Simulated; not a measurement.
# AuS3: a trial structure relaxed, part 4 of 4

Where does AuS3 go from the start given, Ni3Sn (D0_19) type (P6_3/mmc, No. 194)?

DFT PBE, scalar-relativistic, plane waves, PAW.

**5. Relaxing cell and atoms**

input.yaml

```yaml
crystal:
  lattice:
    - [7.0370135141, 0.0, 0.0]
    - [-3.518506757, 6.09423247, 0.0]
    - [0.0, 0.0, 3.358643147]
  atoms:
    - { symbol: S, position: [0.8354610344, 0.6709220688, 0.25] }
    - { symbol: S, position: [0.1645389656, 0.8354610344, 0.75] }
    - { symbol: S, position: [0.3290779312, 0.1645389656, 0.25] }
    - { symbol: S, position: [0.1645389656, 0.3290779312, 0.75] }
    - { symbol: S, position: [0.8354610344, 0.1645389656, 0.25] }
    - { symbol: S, position: [0.6709220688, 0.8354610344, 0.75] }
    - { symbol: Au, position: [0.3333333333, 0.6666666667, 0.25] }
    - { symbol: Au, position: [0.6666666667, 0.3333333333, 0.75] }
basis:
  ecutwfc: 420
kpoints:
  mp_grid: { grid: [6, 6, 12] }
hamiltonian:
  xc: pbe
scf:
  occupations: { method: gaussian, width: 0.1 }
output:
  forces: true
  stress: true
  eigenvalues: true
relax:
  adjacent_minimum: "off"
  f_tol: 0.01
  max_steps: 80
  cell: { stress_tol: 0.05 }
```

Started as:

```bash
$ dft run input.yaml --threads 1 --pin off --max-ram 2560MiB --backend cpu --events-out ev --progress --plain --runs-dir out
```

Log:

```text
Warning: RAYON_NUM_THREADS=1 ignored (pool sized by the plan → 1); use --threads N
Engine: dft, x86_64-unknown-linux-gnu
Pseudopotentials: kind: paw
Pseudopotential: S, paw, valence charge 6, recommended cutoff 420 eV (normal), S.paw
Pseudopotential: Au, paw, valence charge 19, recommended cutoff 420 eV (normal), Au.paw
Functional definition: PBE
  parameter kappa = 0.804
  parameter beta = 0.06672455060314922
  exchange = pbe_x(kappa = kappa, mu = beta*pi^2/3)
  correlation = pbe_c(beta = beta)
Crystal: 8 atoms, lattice volume = 144.036 Å³
Basis set: ecut = 420 eV, 2813 PW (Γ), exchange–correlation on 96×96×48 points (8 copies of the dense FFT grid, shifted against one another)
Bands: 45, of which v1, the nominal top of the filled ones, is band 37 counted from 1 (36 counted from 0)
Symmetry: 24 space group operations
Space group: P63/mmc (ITA 194), of the structure as read, at distance tolerance 5.2e-5 Å
k-points: 49 of 432
Non-local potential: S, projectors of the file, l = 0: 2, l = 1: 2, l = 2: 2
Non-local potential: Au, projectors of the file, l = 0: 3, l = 1: 2, l = 2: 2, l = 3: 1
PAW form: soft (Blöchl's): semilocal exchange-correlation on the pseudo side does not see the compensation charge
PAW one-centre angular grid: S, 110 points (default); XC on 64 Gauss nodes
PAW one-centre angular grid: Au, 590 points (default); XC on 64 Gauss nodes
Initial density: superposition of atomic densities (neutral atoms: chi_scale 0, normalization atom), corrected by the library's trained network
Initial wavefunctions: pseudopotential atomic-orbital guess
Functional: x = pbe(κ = 0.804, μ = 0.2195149727645171), c = pbe(β = 0.06672455060314922)
SCF iter   1: F=—  HF=-31705.905762 eV  |F-HF|=—  |Δ(HF+E_count)|=         —  Δρ=4.04e-3  dr2=2.40e-2  ethr=1.77e-3  ⟨swp⟩=6.0  Hψ=8516  notcnv=0
preconditioner: auto → Kerker (q_TF=auto, 2.442 Å⁻¹)  [metal: Δε(μ)=0.018 eV  Ē_g=7.883 eV  σ=0.100 eV  W_gap=0.10  n_scr=32 (ndim 8)  ℏωp=23.6 eV  f_vac=0.000  D(μ)=5.35/eV (n_scr^D=44)]
SCF iter   2: F=—  HF=-31705.906673 eV  |F-HF|=—  |Δ(HF+E_count)|=   9.11e-4  Δρ=2.19e-3  dr2=6.90e-3  ethr=3.25e-5  ⟨swp⟩=1.7  Hψ=2672  notcnv=0
SCF iter   3: F=—  HF=-31705.907559 eV  |F-HF|=—  |Δ(HF+E_count)|=   8.86e-4  Δρ=3.07e-4  dr2=1.75e-4  ethr=9.32e-6  ⟨swp⟩=2.0  Hψ=3482  notcnv=0
SCF iter   4: F=—  HF=-31705.907588 eV  |F-HF|=—  |Δ(HF+E_count)|=   2.90e-5  Δρ=1.09e-4  dr2=2.48e-5  ethr=2.37e-7  ⟨swp⟩=2.0  Hψ=3336  notcnv=0
SCF iter   5: F=—  HF=-31705.907826 eV  |F-HF|=—  |Δ(HF+E_count)|=   2.38e-4  Δρ=2.76e-5  dr2=2.92e-6  ethr=3.35e-8  ⟨swp⟩=2.3  Hψ=3505  notcnv=0
SCF iter   6: F=—  HF=-31705.907826 eV  |F-HF|=—  |Δ(HF+E_count)|=   6.44e-7  Δρ=8.19e-6  dr2=3.46e-7  ethr=3.95e-9  ⟨swp⟩=2.0  Hψ=3318  notcnv=0
SCF iter   7: F=-31705.907826 eV  HF=-31705.907826 eV  |F-HF|=2.50e-9  |Δ(HF+E_count)|=   5.46e-8  Δρ=2.30e-6  dr2=1.50e-8  ethr=1.35e-10  ⟨swp⟩=8.7  Hψ=9062  notcnv=0
SCF 1 converged in 7 iterations: F = -31705.907826 eV  dr2 = 1.50e-8
relax step   1: F+E_penalty+E_count = -31705.90782645 eV  Δ(F+E_penalty+E_count) = +0.000e0 eV  max|allowed force component| = 2.259e-2 eV/Å  Δτ_max = 0.0000 Å  P = +0.379 GPa  Ω = 144.036 Å³  (7 SCF iters, dr2 threshold 1.00e-7 eV, accepted)
Crystal: 8 atoms, lattice volume = 144.527 Å³
Initial density: handed on by an earlier stage of this run
Initial wavefunctions: those handed on with the density
iter 1 solved again at ethr=1.31e-6 eV; its pass at ethr=3.10e-3 eV (dr2=9.71e-4 eV) is discarded
SCF iter   1: F=—  HF=-31705.908714 eV  |F-HF|=—  |Δ(HF+E_count)|=         —  Δρ=7.53e-4  dr2=1.06e-3  ethr=1.31e-6  ⟨swp⟩=2.3  Hψ=10845  notcnv=0
preconditioner: auto → Kerker (q_TF=auto, 2.440 Å⁻¹)  [metal: Δε(μ)=0.017 eV  Ē_g=7.846 eV  σ=0.100 eV  W_gap=0.10  n_scr=32 (ndim 8)  ℏωp=23.5 eV  f_vac=0.000  D(μ)=5.13/eV (n_scr^D=32)]
SCF iter   2: F=—  HF=-31705.908560 eV  |F-HF|=—  |Δ(HF+E_count)|=   1.54e-4  Δρ=3.82e-4  dr2=2.73e-4  ethr=1.31e-6  ⟨swp⟩=1.0  Hψ=2205  notcnv=0
SCF iter   3: F=—  HF=-31705.908755 eV  |F-HF|=—  |Δ(HF+E_count)|=   1.95e-4  Δρ=5.30e-5  dr2=5.22e-6  ethr=3.69e-7  ⟨swp⟩=2.5  Hψ=3365  notcnv=0
iter 4 did not close the SCF: its close was put off for the readings that it lacked (scf_convergence_deferred on its scf_iter line)
SCF iter   4: F=-31705.908755 eV  HF=-31705.908755 eV  |F-HF|=3.25e-8  |Δ(HF+E_count)|=   4.90e-7  Δρ=1.54e-5  dr2=6.21e-7  ethr=7.06e-9  ⟨swp⟩=2.2  Hψ=3793  notcnv=0
iter 5 did not close the SCF: its close was put off for the readings that it lacked (scf_convergence_deferred on its scf_iter line)
SCF iter   5: F=-31705.908755 eV  HF=-31705.908755 eV  |F-HF|=7.04e-9  |Δ(HF+E_count)|=   8.12e-8  Δρ=4.18e-6  dr2=7.25e-8  ethr=8.39e-10  ⟨swp⟩=2.4  Hψ=3509  notcnv=0
SCF iter   6: F=-31705.908755 eV  HF=-31705.908755 eV  |F-HF|=2.91e-9  |Δ(HF+E_count)|=   2.12e-8  Δρ=1.17e-6  dr2=6.53e-9  ethr=9.80e-11  ⟨swp⟩=1.2  Hψ=6058  notcnv=0
SCF 2 converged in 6 iterations: F = -31705.908755 eV  dr2 = 6.53e-9
relax step   2: F+E_penalty+E_count = -31705.90875471 eV  Δ(F+E_penalty+E_count) = -9.283e-4 eV  max|allowed force component| = 9.244e-3 eV/Å  Δτ_max = 0.0035 Å  P = -0.145 GPa  Ω = 144.527 Å³  energy of the carried Pulay correction = -6.190e-5 eV  (6 SCF iters, dr2 threshold 8.00e-7 eV, accepted)
Crystal: 8 atoms, lattice volume = 144.440 Å³
iter 1 solved again at ethr=1.79e-7 eV; its pass at ethr=3.10e-3 eV (dr2=1.32e-4 eV) is discarded
SCF iter   1: F=—  HF=-31705.909237 eV  |F-HF|=—  |Δ(HF+E_count)|=         —  Δρ=2.51e-4  dr2=8.43e-5  ethr=1.79e-7  ⟨swp⟩=3.0  Hψ=10201  notcnv=0
preconditioner: auto → Kerker (q_TF=auto, 2.441 Å⁻¹)  [metal: Δε(μ)=0.009 eV  Ē_g=7.851 eV  σ=0.100 eV  W_gap=0.05  n_scr=32 (ndim 8)  ℏωp=23.5 eV  f_vac=0.000  D(μ)=5.20/eV (n_scr^D=32)]
SCF iter   2: F=—  HF=-31705.909473 eV  |F-HF|=—  |Δ(HF+E_count)|=   2.36e-4  Δρ=1.32e-4  dr2=2.35e-5  ethr=1.14e-7  ⟨swp⟩=1.0  Hψ=2205  notcnv=0
SCF iter   3: F=—  HF=-31705.909468 eV  |F-HF|=—  |Δ(HF+E_count)|=   4.82e-6  Δρ=1.58e-5  dr2=6.01e-7  ethr=3.18e-8  ⟨swp⟩=2.7  Hψ=3633  notcnv=0
iter 4 did not close the SCF: its close was put off for the readings that it lacked (scf_convergence_deferred on its scf_iter line)
SCF iter   4: F=-31705.909468 eV  HF=-31705.909468 eV  |F-HF|=2.14e-8  |Δ(HF+E_count)|=   5.43e-8  Δρ=5.43e-6  dr2=1.05e-7  ethr=8.13e-10  ⟨swp⟩=2.1  Hψ=3592  notcnv=0
iter 5 did not close the SCF: its close was put off for the readings that it lacked (scf_convergence_deferred on its scf_iter line)
SCF iter   5: F=-31705.909468 eV  HF=-31705.909468 eV  |F-HF|=1.62e-9  |Δ(HF+E_count)|=   7.01e-9  Δρ=1.42e-6  dr2=8.84e-9  ethr=1.42e-10  ⟨swp⟩=2.3  Hψ=3411  notcnv=0
SCF iter   6: F=-31705.909468 eV  HF=-31705.909468 eV  |F-HF|=6.18e-11  |Δ(HF+E_count)|=   2.74e-9  Δρ=4.03e-7  dr2=5.23e-10  ethr=1.20e-11  ⟨swp⟩=1.1  Hψ=5979  notcnv=0
SCF 3 converged in 6 iterations: F = -31705.909468 eV  dr2 = 5.23e-10
relax step   3: F+E_penalty+E_count = -31705.90946813 eV  Δ(F+E_penalty+E_count) = -7.134e-4 eV  max|allowed force component| = 2.339e-3 eV/Å  Δτ_max = 0.0010 Å  P = +0.003 GPa  Ω = 144.440 Å³  energy of the carried Pulay correction = -5.091e-5 eV  (6 SCF iters, dr2 threshold 5.17e-7 eV, accepted)
Initial wavefunctions: pseudopotential atomic-orbital guess (no wavefunctions were taken with the density)
iter 1 solved again at ethr=4.33e-8 eV; its pass at ethr=3.10e-3 eV (dr2=3.21e-5 eV) is discarded
SCF iter   1: F=—  HF=-31705.909239 eV  |F-HF|=—  |Δ(HF+E_count)|=         —  Δρ=5.24e-5  dr2=9.45e-8  ethr=4.33e-8  ⟨swp⟩=3.3  Hψ=14237  notcnv=0
preconditioner: auto → Kerker (q_TF=auto, 2.441 Å⁻¹)  [metal: Δε(μ)=0.009 eV  Ē_g=7.852 eV  σ=0.100 eV  W_gap=0.05  n_scr=32 (ndim 8)  ℏωp=23.5 eV  f_vac=0.000  D(μ)=5.20/eV (n_scr^D=32)]
SCF iter   2: F=—  HF=-31705.909517 eV  |F-HF|=—  |Δ(HF+E_count)|=   2.78e-4  Δρ=2.65e-5  dr2=2.45e-8  ethr=1.28e-10  ⟨swp⟩=2.0  Hψ=3695  notcnv=0
SCF iter   3: F=—  HF=-31705.909526 eV  |F-HF|=—  |Δ(HF+E_count)|=   8.94e-6  Δρ=1.70e-6  dr2=3.75e-10  ethr=3.30e-11  ⟨swp⟩=2.1  Hψ=2612  notcnv=0
SCF iter   4: F=—  HF=-31705.909526 eV  |F-HF|=—  |Δ(HF+E_count)|=   3.22e-8  Δρ=3.21e-7  dr2=1.00e-10  ethr=1.00e-12  ⟨swp⟩=1.0  Hψ=2205  notcnv=0
iter 5 did not close the SCF: its close was put off for the readings that it lacked (scf_convergence_deferred on its scf_iter line)
SCF iter   5: F=-31705.909526 eV  HF=-31705.909526 eV  |F-HF|=1.82e-11  |Δ(HF+E_count)|=  7.28e-12  Δρ=9.75e-8  dr2=1.16e-11  ethr=1.00e-12  ⟨swp⟩=1.0  Hψ=2205  notcnv=0
SCF iter   6: F=-31705.909526 eV  HF=-31705.909526 eV  |F-HF|=7.28e-12  |Δ(HF+E_count)|=  2.18e-11  Δρ=5.21e-8  dr2=3.15e-12  ethr=1.00e-12  ⟨swp⟩=2.2  Hψ=6558  notcnv=0
SCF 4 converged in 6 iterations: F = -31705.909526 eV  dr2 = 3.15e-12
relax step   4: F+E_penalty+E_count = -31705.90952583 eV  Δ(F+E_penalty+E_count) = -5.769e-5 eV  max|allowed force component| = 2.335e-3 eV/Å  Δτ_max = 0.0000 Å  P = +0.003 GPa  Ω = 144.440 Å³  stress off target by 7.75e-3 GPa  SCF on the basis re-selected at this cell (its energy is not comparable with the rows above)  (6 SCF iters)
basis re-selected at this cell: Δ(F+E_penalty+E_count) = -5.769e-5 eV, ΔP = -0.000 GPa vs the last step (what re-selecting the basis moved, of the pressure what is left beyond the Pulay correction that the steps carried, after the strain that the cell walked since its last selection, with what the two solves' SCF thresholds leave and, on support functions, any second-order correction that the steps lacked; it is no measure of the basis error at this ecutwfc). This SCF's stress stands 7.75e-3 GPa from its target on what of the cell is left free (relax.cell.stress_tol is 5.00e-2 GPa) and its largest allowed force component is 2.34e-3 eV/Å (relax.f_tol is 1.00e-2 eV/Å): within both
SCF converged after 6 iterations
Free energy (F): -31705.909526 eV
Harris-Foulkes:  -31705.909526 eV  (|F-HF|=7.28e-12)
Internal energy: -31705.883521 eV  (E = F + TS)
E sigma→0 (E₀):  -31705.896523 eV
Entropy (-TS):   -0.026005 eV (-3.251 meV/atom)
Fermi energy:    10.359154 eV
--- Per-component energies (eV) ---
  E_band       = -658.335552
  E_kinetic    = 1833.086900
  E_local      = -6222.818222  (includes V_loc(G=0)·N_el)
  E_nonlocal   = 325.456854
  E_hartree    = 2611.959929
  E_xc         = -1030.647178
  E_vxc        = -1064.803553  (∫ρ·V_xc dr)
  E_paw        = -23014.533588  (= ΣΔE_a)
  E_vpaw       = -753.180131  (= ΣTr[D̂ρ^β])
  E_aug_tail   = 0.002824  (compensation charges beyond the density's cutoff)
  E_ewald      = -6208.391039
  E_smearing   = -0.026005  (= −TS)
  E_closure    = -0.000000  (closes the sum)
  Σ components = -31705.909526   (vs F -31705.909526, Δ=0.00e0)
--- Forces (eV/Å), atoms counted from 1 ---
  atom   1  S      0.00000000     0.00233542    -0.00000000
  atom   2  S     -0.00202254     0.00116771     0.00000000
  atom   3  S     -0.00202254    -0.00116771     0.00000000
  atom   4  S     -0.00000000    -0.00233542     0.00000000
  atom   5  S      0.00202254    -0.00116771     0.00000000
  atom   6  S      0.00202254     0.00116771    -0.00000000
  atom   7  Au     0.00000000    -0.00000000    -0.00000000
  atom   8  Au    -0.00000000     0.00000000     0.00000000
  max |Σ_I F_I| component: 9.76e-17 eV/Å
--- Stress (GPa, compression-positive) ---
        0.007746      -0.000000       0.000000
       -0.000000       0.007746       0.000000
        0.000000       0.000000      -0.005803
  P = ⅓ Tr σ = 0.0032 GPa (0.032 kbar)
--- Band table (eV; the first three rows and the last of 49) ---
  k-point 0: bands = ["-94.8671", "-94.8671", "-46.3586", "-46.3585", "-46.3005", "-46.3005", "-46.3002", "-46.3002", "-5.4729", "-3.9741", "-3.9741", "-1.8263", "-1.8263", "-1.0799", "2.8395", "5.4347", "5.4347", "5.6518", "5.6660", "5.9682", "5.9682", "6.1484", "6.1484", "6.2015", "6.2306", "6.2306", "6.5928", "7.4595", "7.6133", "7.6133", "8.0201", "8.0201", "8.8671", "8.8671", "9.1783", "9.1783", "11.0848", "11.0848", "11.1024", "11.1024", "11.3308", "12.6091", "12.8237", "14.8265", "16.2069"]
  k-point 1: bands = ["-94.8671", "-94.8671", "-46.3597", "-46.3596", "-46.3004", "-46.3004", "-46.3001", "-46.3001", "-5.3986", "-3.9149", "-3.9149", "-1.8109", "-1.8109", "-1.0867", "2.9400", "5.4426", "5.4426", "5.4988", "5.7401", "5.7987", "5.7987", "5.8434", "5.8434", "6.0193", "6.2421", "6.3585", "6.3585", "7.4448", "7.4448", "7.8705", "7.8705", "8.2776", "8.9910", "8.9910", "9.7756", "9.7756", "10.2761", "10.2761", "10.7646", "11.6431", "11.6431", "12.5641", "12.9834", "14.1110", "16.3404"]
  k-point 2: bands = ["-94.8670", "-94.8670", "-46.3626", "-46.3626", "-46.3001", "-46.3001", "-46.2999", "-46.2999", "-5.1773", "-3.7408", "-3.7408", "-1.7767", "-1.7767", "-1.1423", "3.2351", "4.7106", "5.2153", "5.2153", "5.2920", "5.2920", "5.7444", "5.7444", "5.9616", "6.0474", "6.3452", "6.4098", "6.4098", "6.7193", "6.7193", "8.4096", "8.4096", "9.2777", "9.2885", "9.2885", "9.3542", "9.3542", "9.7563", "10.6228", "10.6228", "11.8837", "11.8837", "11.8907", "12.8884", "13.5235", "16.4864"]
  k-point 48: bands = ["-94.8668", "-94.8668", "-46.3749", "-46.3749", "-46.2990", "-46.2990", "-46.2990", "-46.2990", "-2.8586", "-2.8586", "-2.5119", "-2.5119", "-2.3346", "-2.3346", "3.5749", "3.5749", "4.0159", "4.0159", "4.2877", "4.2877", "5.4588", "5.4588", "6.2690", "6.2690", "6.8784", "6.8784", "7.1756", "7.1756", "7.4738", "7.4738", "7.5113", "7.5113", "8.9642", "8.9642", "9.6802", "9.6802", "10.1400", "10.1400", "10.5393", "10.5393", "11.2629", "11.2629", "13.5095", "13.5095", "16.3125"]
--- Relaxed structure (3 steps of the walk, 3 accepted, 1 SCFs on fresh bases) ---
  F+E_penalty+E_count = -31705.90952583 eV   max|allowed force component| = 2.335e-3 eV/Å   (the final SCF, on the basis selected at the relaxed cell)
  cell:  # Å, volume = 144.4401 Å³
    - [7.030524521536882, -2.8840847052632286e-11, 0.0]
    - [-3.515262260743464, 6.088612837594796, 0.0]
    - [0.0, 0.0, 3.374283401870062]
  atoms:
    - { symbol: S, position: [0.8356624659856466, 0.6713249319712935, 0.25000000000000006] }
    - { symbol: S, position: [0.16433753401435325, 0.8356624659856466, 0.7500000000000001] }
    - { symbol: S, position: [0.3286750680287066, 0.1643375340143533, 0.25000000000000006] }
    - { symbol: S, position: [0.1643375340143533, 0.3286750680287066, 0.7500000000000001] }
    - { symbol: S, position: [0.8356624659856466, 0.16433753401435333, 0.25000000000000006] }
    - { symbol: S, position: [0.6713249319712935, 0.8356624659856466, 0.7500000000000001] }
    - { symbol: Au, position: [0.3333333333333334, 0.666666666666667, 0.25000000000000006] }
    - { symbol: Au, position: [0.6666666666666667, 0.33333333333333337, 0.7500000000000001] }
```

It took 33 s on 1 thread of Intel Xeon 6975P-C (Granite Rapids), shared host; peak memory 0.57 GiB.

Relaxation path:

```
step  energy from step 1 (eV/cell)  largest force component (eV/Å)  pressure (GPa)  volume (Å³)
   1                        0.0000                          0.0226            0.38       144.04
   2                       -0.0009                          0.0092           -0.15       144.53
   3                       -0.0016                          0.0023            0.00       144.44
   4                       -0.0017                          0.0023            0.00       144.44
```

Step 1 is the start. Step 4 repeats the geometry before it on a plane-wave basis chosen anew for that cell, so its energy need not be comparable with the rows above.

|  | before | after | change |
| --- | --- | --- | --- |
| a (Å) | 7.037 | 7.031 | -0.1 % |
| b (Å) | 7.037 | 7.031 | -0.1 % |
| c (Å) | 3.359 | 3.374 | +0.5 % |
| volume (Å³/atom) | 18.00 | 18.06 | +0.3 % |
| shortest distance (Å) | 2.616 | 2.617 | +0.1 % |
| space group (0.01 Å) | P6_3/mmc | P6_3/mmc | same |

The run keeps the 24 symmetry operations of the start, so it could not have lowered the symmetry.

**6. Results**

This closing draws on all 4 parts. Changes of volume or cell count from the first structure of part 1.

Formation energies count from the elements, computed with the same settings in runs not shown here.

| quantity | value |
| --- | --- |
| cell | a = 7.031 Å, b = 7.031 Å, c = 3.374 Å, α = 90.00°, β = 90.00°, γ = 120.00° |
| space group | P6_3/mmc (No. 194) |
| volume | 18.06 Å³/atom |
| gap on the mesh | none (metal) |
| formation energy from the elements | +0.639 eV/atom |

What this shows: The space group stayed P6_3/mmc, and from the first guess the volume went from 20.68 to 18.06 Å³/atom. The formation energy of +0.64 eV/atom is positive, so the elements lie lower than this structure; another structure of the compound can lie lower. The runs treat Au without spin-orbit coupling.
